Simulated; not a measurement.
# TiO: the effect of Hubbard term

TiO:

```
Ti O
1.0
     0.00000    2.46929    2.46929
     2.46929    0.00000    2.46929
     2.46929    2.46929    0.00000
Ti O
1 1
Cartesian
  0.0000 0.0000 0.0000
  1.2346 1.2346 1.2346
```

The cell comes from a database or a generator and needn't be the stable form of this composition.

Alike in all runs:

* Program: an electronic-structure code
* Task: band structure
* Functional: LDA
* Potentials or basis: built-in PAW
* Cutoff: 420 eV (not typed: the program's choice for these potentials)
* k mesh: 9 × 9 × 9
* Occupations: fermi-dirac, width 0.05 eV
* Spin: no spin polarisation
* Path: [["G", "X", "W", "K", "G", "L", "U", "W", "L", "K"], ["U", "X"]]
* Points for each segment of the path: 14
* Hubbard projectors: ortho-atomic (the default)
* Double counting: fll (the default)

```csv
Hubbard term,pressure (GPa)
none,-29.7
Ti d U = 1 eV,-28.8
Ti d U = 2 eV,-27.7
Ti d U = 3 eV,-26.5
Ti d U = 4 eV,?
Ti d U = 5 eV,-23.7
Ti d U = 6 eV,-22.5
Ti d U = 8 eV,-20.4
```

Q: What does the run with Hubbard term Ti d U = 4 eV give?

A: Pressure -25.1 GPa.

Worked out: A parabola through the other rows of the pressure, of slope 1.21 GPa per eV there, gives -25.1 GPa, against the run's -25.1.

Caveats: the PAW data sets come from PBE, with cores solved anew for the run's functional, which leaves a small shift of forces and pressure; U without spin polarisation on a metal has little footing (some runs); the pressure on the cell as given is tens of GPa (some runs).

Wall time of the runs with 2 atoms in the input: LDA band structure, 1.3 s; LDA+U band structure (7 runs), 1.4 to 1.7 s each. They ran on 2 threads of Intel Xeon 6975P-C (Granite Rapids). Launch command: `dft run input.yaml --threads 2 --pin off --max-ram 5632MiB --backend cpu --events-out ev --progress --plain --runs-dir out`. The times give a sense of scale, and aren't a controlled comparison. The hosts were shared, and the program was a development build.
